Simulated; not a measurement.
**Pt in [Xe] 4f14 5d9 6s0.5 7s0.5: an all-electron calculation**

Aim: the levels, the sizes of the orbitals and the parts of the energy of neutral platinum.

Method: Dirac Kohn-Sham, exchange-only B88, spin-unpolarised, spherical densities, point nucleus; open shells fill j = l - 1/2 first. Code: a radial shooting solver on a logarithmic mesh, Libxc functionals.

**1. Starting point**

| Quantity | Value |
| --- | --- |
| element | platinum (Z = 78) |
| charge | 0 |
| electrons | 78 |
| configuration | [Xe] 4f14 5d9 6s0.5 7s0.5 |

In the logs a row gives level, spin channel, occupation and eigenvalue; Etot, Ekin, Encl (electron-nucleus), Eh (Hartree) and Exc are energies, all in hartree; err is the last residual, it the number of iterations.

**2. The run**

Settings of this run:

```text
Z 78
configuration [Xe] 4f14 5d9 6s0.5 7s0.5
relativity Dirac
functional b88,
spin unpolarised
j_filling energy
nucleus point
c 137.035999084
```

What it wrote:

```text
1s1/2   1   2.0000       -2878.34239047
2s1/2   1   2.0000        -505.29047688
2p1/2   1   2.0000        -484.24487574
2p3/2   1   4.0000        -420.67780368
3s1/2   1   2.0000        -118.70604703
3p1/2   1   2.0000        -109.27257374
3p3/2   1   4.0000         -95.29946041
3d3/2   1   4.0000         -79.61341898
3d5/2   1   6.0000         -76.60213063
4s1/2   1   2.0000         -25.53618441
4p1/2   1   2.0000         -21.53668468
4p3/2   1   4.0000         -18.20755483
4d3/2   1   4.0000         -11.66367103
4d5/2   1   6.0000         -11.04481849
4f5/2   1   6.0000          -2.68585936
4f7/2   1   8.0000          -2.55894461
5s1/2   1   2.0000          -3.78551673
5p1/2   1   2.0000          -2.51110710
5p3/2   1   4.0000          -1.96173479
5d3/2   1   4.0000          -0.30956068
5d5/2   1   5.0000          -0.26058565
6s1/2   1   0.5000          -0.25745105
7s1/2   1   0.5000          -0.02725074
Etot -18443.460364970815
Ekin 21115.26085750823
Encl -46384.08773353339
Eh 7179.254837402974
Exc -353.8883263486285
err 6.282480009493531e-09
it 21
```

**3. Orbitals and density**

Radial moments (bohr):

```csv
level,occupation,energy (eV),<r>,outermost maximum (interpolated),90 % within,nodes
1s1/2,2,-78324,0.01714,0.0106,0.0313,0
2s1/2,2,-13749.7,0.07168,0.0614,0.112,1
2p1/2,2,-13177.0,0.05906,0.0453,0.0984,0
2p3/2,4,-11447.2,0.06749,0.0526,0.110,0
3s1/2,2,-3230.2,0.1865,0.173,0.274,2
3p1/2,2,-2973.5,0.1768,0.161,0.266,1
3p3/2,4,-2593.2,0.1923,0.176,0.288,1
3d3/2,4,-2166.4,0.1676,0.137,0.261,0
3d5/2,6,-2084.5,0.1723,0.141,0.267,0
4s1/2,2,-694.87,0.4149,0.390,0.596,3
4p1/2,2,-586.04,0.4179,0.389,0.607,2
4p3/2,4,-495.45,0.4518,0.419,0.656,2
4d3/2,4,-317.38,0.4618,0.413,0.690,1
4d5/2,6,-300.54,0.4730,0.422,0.707,1
5s1/2,2,-103.01,0.9533,0.870,1.36,4
4f5/2,6,-73.086,0.5127,0.383,0.828,0
4f7/2,8,-69.632,0.5201,0.387,0.840,0
5p1/2,2,-68.331,1.035,0.922,1.50,3
5p3/2,4,-53.382,1.136,1.00,1.66,3
5d3/2,4,-8.424,1.642,1.24,2.60,2
5d5/2,5,-7.091,1.728,1.28,2.76,2
6s1/2,0.5,-7.006,2.863,2.36,4.29,5
7s1/2,0.5,-0.742,10.45,8.97,15.4,6
```

The radial density on a logarithmic grid:

```csv
r (bohr),4πr²ρ (e/bohr)
0.000641,5.138
0.00108,11.28
0.00181,23.61
0.00303,45.30
0.00509,77.17
0.00856,106.6
0.0144,109.9
0.0240,99.81
0.0404,132.1
0.0680,132.7
0.114,121.1
0.191,110.8
0.321,79.54
0.540,56.66
0.908,21.07
1.52,9.148
2.55,1.922
4.29,0.1861
7.21,0.05198
12.0,0.04215
```

Slater integrals of the outer shells (eV):

```csv
integral,shells,value
F0,"7s1/2, 7s1/2",2.352
F0,"7s1/2, 6s1/2",3.013
G0,"7s1/2, 6s1/2",0.099
F0,"7s1/2, 5d5/2",3.083
G2,"7s1/2, 5d5/2",0.095
F0,"7s1/2, 5d3/2",3.088
G2,"7s1/2, 5d3/2",0.090
F0,"6s1/2, 6s1/2",8.597
F0,"6s1/2, 5d5/2",10.166
G2,"6s1/2, 5d5/2",2.721
```

X-ray form factor f at sin θ/λ (1/Å): 0.05: 76.53, 0.15: 70.24, 0.25: 62.31, 0.4: 51.89, 0.6: 41.57, 1: 27.92, 1.5: 18.65.

**4. Summary of results**

| quantity | value |
| --- | --- |
| total energy | -18443.4604 hartree |
| exchange-correlation share of it | 1.92 % |
| −T/E | 1.1449 |
| highest occupied level | 7s1/2, -0.742 eV |
| most extended occupied level | 7s1/2, <r> = 10.4 bohr |
| radius at density 0.001 e/bohr³ | 4.16 bohr |
| maxima of the radial density | 5 |

7 principal shells are occupied and 5 maxima appear in the radial density; where shells overlap, one shows as a shoulder or not at all. Relativity lifts −T/E to 1.145. This is not the tabulated ground configuration, so its levels and sizes aren't those of the ground state, and no measured value stands beside it.

The run behind this took 0.25 s on one thread (processor not recorded).
